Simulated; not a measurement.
# NaScTe2: the cost of one run

Method: DFT PBE, scalar-relativistic, plane waves, PAW.

## Step 1: Starting point

The structure is hexagonal, space group P6_3/mmc (No. 194). Conventional cell: a = 3.871 Å, b = 3.871 Å, c = 17.323 Å, α = 90.00°, β = 90.00°, γ = 120.00°. Na (site symmetry -6m2) is surrounded by 6 Te at 3.61 Å and 6 Na at 3.87 Å. Around Sc (site symmetry -3m) lie 6 Te at 2.69 Å. Te (site symmetry 3m) is surrounded by 3 Sc at 2.69 Å and 3 Na at 3.61 Å.

As a file:

```xyz
8
Lattice="3.8706 0.0000 0.0000 -1.9353 3.3520 0.0000 0.0000 0.0000 17.3229" Properties=species:S:1:pos:R:3 pbc="T T T"
Na    0.0000    2.2347   12.9922
Na    1.9353    1.1173    4.3307
Sc    0.0000    0.0000    8.6615
Sc    0.0000    0.0000    0.0000
Te    0.0000    2.2347    7.1717
Te    1.9353    1.1173   15.8332
Te    1.9353    1.1173   10.1512
Te    0.0000    2.2347    1.4898
```

(A quick probe on a coarse mesh, which set the mesh and smearing, is not shown.)

## Step 3: Coarse relaxation

The input, input.yaml:

```yaml
crystal:
  lattice:
    - [3.8705907134, 0.0, 0.0]
    - [-1.9352953567, 3.3520298855, 0.0]
    - [0.0, 0.0, 17.3229234727]
  atoms:
    - { symbol: Na, position: [0.3333333333, 0.6666666667, 0.75] }
    - { symbol: Na, position: [0.6666666667, 0.3333333333, 0.25] }
    - { symbol: Sc, position: [0.0, 0.0, 0.5] }
    - { symbol: Sc, position: [0.0, 0.0, 0.0] }
    - { symbol: Te, position: [0.3333333333, 0.6666666667, 0.414] }
    - { symbol: Te, position: [0.6666666667, 0.3333333333, 0.914] }
    - { symbol: Te, position: [0.6666666667, 0.3333333333, 0.586] }
    - { symbol: Te, position: [0.3333333333, 0.6666666667, 0.086] }
basis:
  ecutwfc: 420
kpoints:
  mp_grid: { grid: [6, 6, 1] }
hamiltonian:
  xc: pbe
scf:
  occupations: { method: gaussian, width: 0.1 }
  lower_state_search: "off"
output:
  forces: true
  stress: true
  eigenvalues: true
relax:
  adjacent_minimum: "off"
  f_tol: 0.04
  max_steps: 70
  cell: { stress_tol: 0.4 }
```

On the command line:

```sh
dft run input.yaml --threads 1 --pin off --max-ram 2560MiB --backend cpu --events-out ev --progress --plain --runs-dir out
```

**Question.** How long does this run take on 1 thread of Arm Neoverse V1, shared host, and how much memory does it need?

About 41 s, with a peak of 0.51 GiB.
